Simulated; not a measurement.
# CaYTa3Si3O16: random occupations of a lattice, part 2 of 4

Aim: for CaYTa3Si3O16, see how the arrangement of the elements on one lattice changes energy, volume and gap.

DFT PBE, scalar-relativistic, plane waves, PAW.

**3. More of the same log: elements placed on the fluorite lattice with unlike neighbours**

The log, continued:

```text
relax step  18: F+E_penalty+E_count = -46475.71148605 eV  Δ(F+E_penalty+E_count) = +1.340e-3 eV  max|allowed force component| = 1.133e-1 eV/Å  Δτ_max = 0.0329 Å  P = -0.213 GPa  Ω = 256.693 Å³  energy of the carried Pulay correction = -2.896e-2 eV  (7 SCF iters, dr2 threshold 2.40e-6 eV, accepted)
relax step  19: F+E_penalty+E_count = -46475.71942191 eV  Δ(F+E_penalty+E_count) = -7.936e-3 eV  max|allowed force component| = 4.181e-2 eV/Å  Δτ_max = 0.0166 Å  P = -0.037 GPa  Ω = 256.552 Å³  energy of the carried Pulay correction = -2.814e-2 eV  (6 SCF iters, dr2 threshold 8.02e-7 eV, accepted)
relax step  20: F+E_penalty+E_count = -46475.72019731 eV  Δ(F+E_penalty+E_count) = -7.754e-4 eV  max|allowed force component| = 2.556e-2 eV/Å  Δτ_max = 0.0035 Å  P = +0.014 GPa  Ω = 256.469 Å³  energy of the carried Pulay correction = -2.767e-2 eV  (6 SCF iters, dr2 threshold 1.09e-7 eV, accepted)
relax step  21: F+E_penalty+E_count = -46475.75345130 eV  Δ(F+E_penalty+E_count) = -3.325e-2 eV  max|allowed force component| = 2.555e-2 eV/Å  Δτ_max = 0.0000 Å  P = +0.080 GPa  Ω = 256.469 Å³  stress off target by 3.07e-1 GPa  SCF on the basis re-selected at this cell (its energy is not comparable with the rows above)  (5 SCF iters)
relax step  22: F+E_penalty+E_count = -46475.75343326 eV  Δ(F+E_penalty+E_count) = +1.804e-5 eV  max|allowed force component| = 3.449e-2 eV/Å  Δτ_max = 0.0137 Å  P = +0.191 GPa  Ω = 256.543 Å³  energy of the carried Pulay correction = -3.437e-4 eV  (7 SCF iters, dr2 threshold 2.36e-7 eV, accepted)
iter 1 solved again at ethr=1.20e-6 eV; its pass at ethr=3.10e-3 eV (dr2=2.01e-3 eV) is discarded
SCF iter   1: F=—  HF=-46475.754658 eV  |F-HF|=—  |Δ(HF+E_count)|=         —  Δρ=7.22e-5  dr2=4.87e-7  ethr=1.20e-6  ⟨swp⟩=3.0  Hψ=3070  notcnv=0
eigensolver tolerance schedule: the retry pair's looser diagonalisation over-reported the residual by 4123.06 of it (diagonalisation noise at an unbounded share of the residual, at the tolerance the schedule requests for it); recorded, not acted on — ethr = c·dr2/N_el stays at c = 1.0e-1
preconditioner: auto → Resta (q_TF=auto, 2.542 Å⁻¹)  ε∞=4.9  [insulator: Δε(μ)=3.414 eV  Ē_g=13.960 eV  σ=0.100 eV  W_gap=1.00  n_scr=62 (ndim 8)  ℏωp=27.4 eV  f_vac=0.012  D(μ)=0.00/eV (n_scr^D=0)  ε∞_Penn≈4.9]
SCF iter   2: F=—  HF=-46475.754343 eV  |F-HF|=—  |Δ(HF+E_count)|=   3.15e-4  Δρ=3.68e-5  dr2=1.35e-7  ethr=2.90e-10  ⟨swp⟩=3.0  Hψ=893  notcnv=0
SCF iter   3: F=—  HF=-46475.754375 eV  |F-HF|=—  |Δ(HF+E_count)|=   3.21e-5  Δρ=5.27e-6  dr2=4.21e-8  ethr=8.07e-11  ⟨swp⟩=2.0  Hψ=686  notcnv=0
SCF iter   4: F=-46475.754376 eV  HF=-46475.754376 eV  |F-HF|=6.98e-10  |Δ(HF+E_count)|=   1.43e-7  Δρ=9.53e-7  dr2=1.81e-9  ethr=5.14e-12  ⟨swp⟩=6.0  Hψ=1802  notcnv=0
SCF 23 converged in 4 iterations: F = -46475.754376 eV  dr2 = 1.81e-9
relax step  23: F+E_penalty+E_count = -46475.75437560 eV  Δ(F+E_penalty+E_count) = -9.423e-4 eV  max|allowed force component| = 3.453e-2 eV/Å  Δτ_max = 0.0000 Å  P = +0.192 GPa  Ω = 256.543 Å³  stress off target by 2.61e-1 GPa  SCF on the basis re-selected at this cell (its energy is not comparable with the rows above)  (4 SCF iters)
basis re-selected at this cell: Δ(F+E_penalty+E_count) = -9.423e-4 eV, ΔP = +0.001 GPa vs the last step (what re-selecting the basis moved, of the pressure what is left beyond the Pulay correction that the steps carried, after the strain that the cell walked since its last selection, with what the two solves' SCF thresholds leave and, on support functions, any second-order correction that the steps lacked; it is no measure of the basis error at this ecutwfc). This SCF's stress stands 2.61e-1 GPa from its target on what of the cell is left free (relax.cell.stress_tol is 3.00e-1 GPa) and its largest allowed force component is 3.45e-2 eV/Å (relax.f_tol is 4.00e-2 eV/Å): within both
SCF converged after 4 iterations
Free energy (F): -46475.754376 eV
Harris-Foulkes:  -46475.754376 eV  (|F-HF|=6.98e-10)
Internal energy: -46475.754376 eV  (E = F + TS)
E sigma→0 (E₀):  -46475.754376 eV
Fermi energy:    11.483614 eV
--- Per-component energies (eV) ---
  E_band       = -669.492428
  E_kinetic    = 4635.640980
  E_local      = -8762.299282  (includes V_loc(G=0)·N_el)
  E_nonlocal   = 990.869105
  E_hartree    = 3074.056668
  E_xc         = -2320.415637
  E_vxc        = -2641.124175  (∫ρ·V_xc dr)
  E_paw        = -32945.280525  (= ΣΔE_a)
  E_vpaw       = -1040.734443  (= ΣTr[D̂ρ^β])
  E_aug_tail   = 0.040337  (compensation charges beyond the density's cutoff)
  E_ewald      = -11148.366022
  E_smearing   = -0.000000  (= −TS)
  E_closure    = -0.000000  (closes the sum)
  Σ components = -46475.754376   (vs F -46475.754376, Δ=0.00e0)
--- Forces (eV/Å), atoms counted from 1 ---
  atom   1  O     -0.00390100    -0.01207473    -0.00769109
  atom   2  O     -0.00565669    -0.00082034     0.01085494
  atom   3  O     -0.01653153     0.03340770     0.01015762
  atom   4  O     -0.00598144    -0.00092933     0.00666006
  atom   5  O      0.01602327    -0.03453129     0.00939077
  atom   6  O      0.01217808     0.00573802     0.00334054
  atom   7  O     -0.00217594     0.01025844    -0.00749260
  atom   8  O      0.00776371    -0.00299910     0.01484367
  atom   9  O     -0.00945580    -0.00598506     0.00004447
  atom  10  O     -0.00364538    -0.01059910    -0.00739993
  atom  11  O     -0.01891055    -0.00639882    -0.02755843
  atom  12  O      0.00955463    -0.00243689     0.00338284
  atom  13  O      0.01083476     0.00603525    -0.01839438
  atom  14  O     -0.00554361     0.00730792     0.00802009
  atom  15  O      0.00383024     0.00286957     0.00558464
  atom  16  O      0.00369877     0.00508648    -0.00402896
  atom  17  Si     0.00162344     0.00396491    -0.00889935
  atom  18  Si    -0.00588198    -0.00223638    -0.01004687
  atom  19  Si    -0.00107476     0.00164603     0.01881427
  atom  20  Ca    -0.00500778     0.00147316     0.00117654
  atom  21  Y      0.00505689    -0.00159355    -0.02156945
  atom  22  Ta    -0.02146756    -0.01300554     0.00057718
  atom  23  Ta     0.03080208     0.01077122     0.00800730
  atom  24  Ta     0.00387138     0.00505436     0.01225333
  max |Σ_I F_I| component: 2.72e-5 eV/Å
--- Stress (GPa, compression-positive) ---
        0.106362       0.039157      -0.000342
        0.039155       0.250762       0.002956
       -0.000342       0.002956       0.219945
  P = ⅓ Tr σ = 0.1924 GPa (1.924 kbar)
--- Band table (eV) ---
  k-point 0: bands = ["-58.6212", "-58.0491", "-58.0354", "-30.6041", "-28.7131", "-25.0962", "-25.0933", "-24.9938", "-24.7044", "-24.6937", "-24.6813", "-24.6716", "-24.5389", "-24.5317", "-11.2241", "-11.1022", "-10.9695", "-10.0793", "-9.9668", "-9.8929", "-9.6823", "-9.1595", "-8.5645", "-8.2423", "-8.1143", "-8.0732", "-7.8329", "-7.7420", "-7.5598", "-7.3900", "-7.1975", "-6.9515", "-6.8934", "-6.7579", "-6.5564", "-6.3368", "1.6905", "2.4017", "2.9080", "3.6686", "3.8064", "3.9671", "4.1243", "4.3370", "4.4198", "4.5255", "4.6861", "4.8761", "5.0618", "5.1649", "5.3485", "5.4041", "5.5472", "5.7803", "5.8774", "6.0166", "6.0776", "6.3749", "6.5246", "6.6336", "6.7694", "6.9224", "6.9524", "7.0599", "7.1480", "7.2382", "7.3582", "7.4420", "7.5159", "7.6299", "7.7954", "7.8967", "7.9760", "8.1048", "8.1869", "8.4269", "8.5553", "8.6212", "8.8053", "8.8705", "9.4612", "9.4963", "9.6853", "9.7764", "13.3168", "13.3966", "13.4792", "13.9539", "14.1851", "14.4569", "14.5038", "14.6398", "14.9829", "15.2037", "15.4309", "15.5990", "15.9914", "16.1502", "16.3963", "16.5607", "16.6904", "16.8728", "16.9938", "17.0203", "17.1585", "17.4631", "17.7035", "18.0632"]
  k-point 1: bands = ["-58.6212", "-58.0491", "-58.0354", "-30.6041", "-28.7132", "-25.0948", "-25.0912", "-24.9882", "-24.7048", "-24.6935", "-24.6856", "-24.6718", "-24.5439", "-24.5317", "-11.2338", "-11.1161", "-11.0079", "-10.0719", "-9.9744", "-9.9639", "-9.3761", "-9.1919", "-8.6083", "-8.2632", "-8.1531", "-8.0735", "-7.9175", "-7.8116", "-7.5206", "-7.3304", "-7.1648", "-6.9950", "-6.9123", "-6.7165", "-6.5237", "-6.3473", "1.7541", "2.2496", "2.7923", "3.5938", "3.7484", "3.9074", "4.1051", "4.1726", "4.3281", "4.5837", "4.6521", "4.8640", "5.1961", "5.3086", "5.4898", "5.6059", "5.6936", "5.9135", "6.0813", "6.1851", "6.2470", "6.3113", "6.4565", "6.6363", "6.7445", "6.8174", "6.9916", "7.0473", "7.1446", "7.1993", "7.2969", "7.3719", "7.5398", "7.6601", "7.7869", "7.8783", "7.9681", "8.0515", "8.1023", "8.3595", "8.4514", "8.6848", "8.7520", "8.9833", "9.2546", "9.3479", "9.6329", "9.7443", "13.3138", "13.3719", "13.5460", "14.0640", "14.2097", "14.3771", "14.5359", "14.6839", "14.9038", "15.2403", "15.4771", "15.6935", "16.1096", "16.2624", "16.3417", "16.4854", "16.7020", "16.8253", "17.0077", "17.0863", "17.2338", "17.4871", "17.7989", "17.9906"]
  k-point 2: bands = ["-58.6212", "-58.0491", "-58.0354", "-30.6044", "-28.7131", "-25.0963", "-25.0931", "-24.9936", "-24.7037", "-24.6937", "-24.6807", "-24.6717", "-24.5388", "-24.5318", "-11.2709", "-11.1369", "-11.0027", "-10.0774", "-10.0063", "-9.9259", "-9.3350", "-9.1027", "-8.5173", "-8.3390", "-8.1535", "-8.0851", "-7.9239", "-7.8542", "-7.5510", "-7.4563", "-7.1493", "-6.9837", "-6.8561", "-6.6295", "-6.5800", "-6.3748", "1.5654", "2.5030", "3.1268", "3.6780", "3.8512", "3.9996", "4.1399", "4.3200", "4.5603", "4.7179", "4.7631", "4.9299", "5.0046", "5.2210", "5.3968", "5.5275", "5.6822", "5.7843", "5.8713", "5.9808", "6.1173", "6.2351", "6.3458", "6.4979", "6.6374", "6.6847", "6.7708", "6.9556", "6.9953", "7.1201", "7.1995", "7.4144", "7.4702", "7.6254", "7.7796", "7.8684", "8.0035", "8.1715", "8.2945", "8.3724", "8.6087", "8.7425", "8.8516", "8.9976", "9.2129", "9.5163", "9.5897", "9.6535", "13.2826", "13.3863", "13.5812", "13.9350", "14.0910", "14.4021", "14.4563", "14.6847", "14.9639", "15.2669", "15.5476", "16.0414", "16.1273", "16.2800", "16.4489", "16.5838", "16.7224", "16.8374", "17.0025", "17.1082", "17.3812", "17.5008", "17.8406", "17.9626"]
  k-point 3: bands = ["-58.6212", "-58.0491", "-58.0354", "-30.6043", "-28.7132", "-25.0949", "-25.0912", "-24.9884", "-24.7042", "-24.6935", "-24.6848", "-24.6718", "-24.5439", "-24.5317", "-11.2671", "-11.1541", "-10.9927", "-10.0747", "-9.9817", "-9.8963", "-9.3982", "-9.0802", "-8.5929", "-8.3885", "-8.0845", "-8.0582", "-7.9536", "-7.7710", "-7.5703", "-7.3980", "-7.1684", "-6.9327", "-6.8527", "-6.6786", "-6.5938", "-6.4243", "1.6042", "2.3826", "2.9365", "3.7200", "3.9075", "3.9948", "4.2658", "4.3803", "4.4935", "4.6590", "4.7901", "4.9230", "5.0121", "5.2170", "5.3525", "5.5577", "5.5975", "5.7595", "5.8839", "5.9929", "6.0878", "6.2490", "6.4745", "6.5700", "6.5946", "6.7430", "6.8450", "6.9897", "7.1537", "7.2458", "7.3241", "7.3848", "7.5481", "7.6253", "7.7837", "7.8641", "7.9569", "8.0897", "8.1738", "8.3362", "8.5287", "8.6033", "8.8322", "8.9889", "9.2603", "9.4351", "9.5599", "9.6733", "13.1908", "13.4152", "13.5518", "13.8611", "14.1572", "14.4535", "14.6146", "14.6557", "15.0046", "15.1655", "15.4207", "15.9994", "16.2022", "16.2743", "16.3501", "16.5959", "16.8257", "16.9888", "17.0410", "17.2373", "17.3663", "17.4783", "17.7465", "17.9038"]
--- Relaxed structure (20 steps of the walk, 20 accepted, 3 SCFs on fresh bases) ---
  F+E_penalty+E_count = -46475.75437560 eV   max|allowed force component| = 3.453e-2 eV/Å   (the final SCF, on the basis selected at the relaxed cell)
  cell:  # Å, volume = 256.5426 Å³
    - [-5.368166181020154, 4.886024970012528, -0.004269111152473297]
    - [-5.424015668572638, -0.060118598704957386, 4.780932459147197]
    - [0.05939064011429061, 4.941146498974345, 4.78020450055653]
  atoms:
    - { symbol: O, position: [0.8979790388427126, 0.8367938409514984, 0.4539519039375667] }
    - { symbol: O, position: [0.28438921025919595, 0.8598998175490131, 0.4316838950184476] }
    - { symbol: O, position: [0.8371478971703679, 0.22767019787156317, 0.4638517725813989] }
    - { symbol: O, position: [0.9191917043175527, 0.8803263774291065, 0.8193498723804165] }
    - { symbol: O, position: [0.4722169842160633, 0.4623198008742329, 0.2289154982367962] }
    - { symbol: O, position: [0.381606764194946, 0.8177444525054995, 0.8821396913637829] }
    - { symbol: O, position: [0.8131069867331876, 0.4543759081162976, 0.8390876917510027] }
    - { symbol: O, position: [0.4271919259866397, 0.4282546882176076, 0.8612547428822082] }
    - { symbol: O, position: [0.708961141813049, 0.6316694717905542, 0.15427550469800444] }
    - { symbol: O, position: [0.0692393643933733, 0.5630676974339958, 0.22642030897687876] }
    - { symbol: O, position: [0.5961694376773475, 0.06717126817610394, 0.20762480852255927] }
    - { symbol: O, position: [0.6637531763636257, 0.6401694923656134, 0.5285545520478259] }
    - { symbol: O, position: [0.13034606661742248, 0.20492035909824108, 0.06934140314777881] }
    - { symbol: O, position: [0.16991601304509607, 0.5256789967710513, 0.6419656595365322] }
    - { symbol: O, position: [0.5069153279656692, 0.15142307985865816, 0.6325434478673897] }
    - { symbol: O, position: [0.14087884017331742, 0.22549699856662286, 0.565120261244282] }
    - { symbol: Si, position: [0.9932819282463768, 0.9470890225554124, 0.5360275270112536] }
    - { symbol: Si, position: [0.5254743287738908, 0.5345863019044248, 0.9478390319984481] }
    - { symbol: Si, position: [0.9729098721087915, 0.5271581148490718, 0.528066496348481] }
    - { symbol: Ca, position: [-0.027619385816294473, 1.0260824430310445, 0.03003576511561762] }
    - { symbol: Y, position: [0.5015545434348435, -0.0013389626608239918, -0.0005318842109919488] }
    - { symbol: Ta, position: [0.03172371210492542, 0.5181743096961842, -0.00524974440203646] }
    - { symbol: Ta, position: [0.45410553938589016, 0.9931058294531702, 0.5203148608208931] }
    - { symbol: Ta, position: [0.5257447116920111, 0.47364639829585453, 0.47557666162546564] }
```

It took 2.2 min on 4 threads of Arm Neoverse V1, shared host; peak memory 0.87 GiB.

Relaxation path:

| step | energy from step 1 (eV/cell) | largest force component (eV/Å) | pressure (GPa) | volume (Å³) |
| --- | --- | --- | --- | --- |
| 1 | 0.0000 | 6.4895 | 34.99 | 216.19 |
| 2 | -8.1148 | 1.4908 | 2.72 | 235.43 |
| 3 | -9.1059 | 0.9614 | 0.01 | 238.16 |
| 4 | -10.3374 | 1.6186 | -0.68 | 239.23 |
| 5 | -12.0088 | 1.9969 | -0.51 | 239.23 |
| 6 | -14.2182 | 2.4317 | -0.07 | 238.75 |
| 7 | -16.2960 | 1.9161 | 0.86 | 238.34 |
| 8 | -18.4255 | 1.5735 | 1.10 | 239.51 |
| 9 | -19.4086 | 1.4479 | 2.30 | 241.96 |
| 10 | -20.0652 | 0.9817 | -0.80 | 248.44 |
| 11 | -20.2846 | 0.9618 | 0.83 | 249.14 |
| 12 | -20.4376 | 0.4343 | 0.37 | 250.67 |
| 13 | -20.4778 | 0.4421 | -0.33 | 251.32 |
| 14 | -20.5005 | 0.0813 | 0.07 | 251.05 |
| 15 | -20.5014 | 0.0319 | 0.00 | 251.15 |
| 16 | -21.0529 | 0.0341 | 3.00 | 251.15 |
| 17 | -21.1099 | 0.1501 | 0.77 | 255.13 |
| 18 | -21.1085 | 0.1133 | -0.21 | 256.69 |
| 19 | -21.1165 | 0.0418 | -0.04 | 256.55 |
| 20 | -21.1172 | 0.0256 | 0.01 | 256.47 |
| 21 | -21.1505 | 0.0256 | 0.08 | 256.47 |
| 22 | -21.1505 | 0.0345 | 0.19 | 256.54 |
| 23 | -21.1514 | 0.0345 | 0.19 | 256.54 |

Step 1 is the start. Steps 16, 21, 23 repeat the geometry before on a plane-wave basis chosen anew for that cell, so the energy can jump there without any move; the table keeps such jumps.

| input's cell | before | after | change |
| --- | --- | --- | --- |
| a (Å) | 6.737 | 7.259 | +7.8 % |
| b (Å) | 6.737 | 7.231 | +7.3 % |
| c (Å) | 6.737 | 6.875 | +2.1 % |
| α (°) | 60.00 | 63.43 | +3.43° |
| β (°) | 60.00 | 61.51 | +1.51° |
| γ (°) | 60.00 | 56.72 | -3.28° |
| volume (Å³/atom) | 9.01 | 10.69 | +18.7 % |

The largest move, 1.07 Å, apart from the change of the cell, is shared by several atoms, O3 among them.

(Continued in part 3 of 4.)
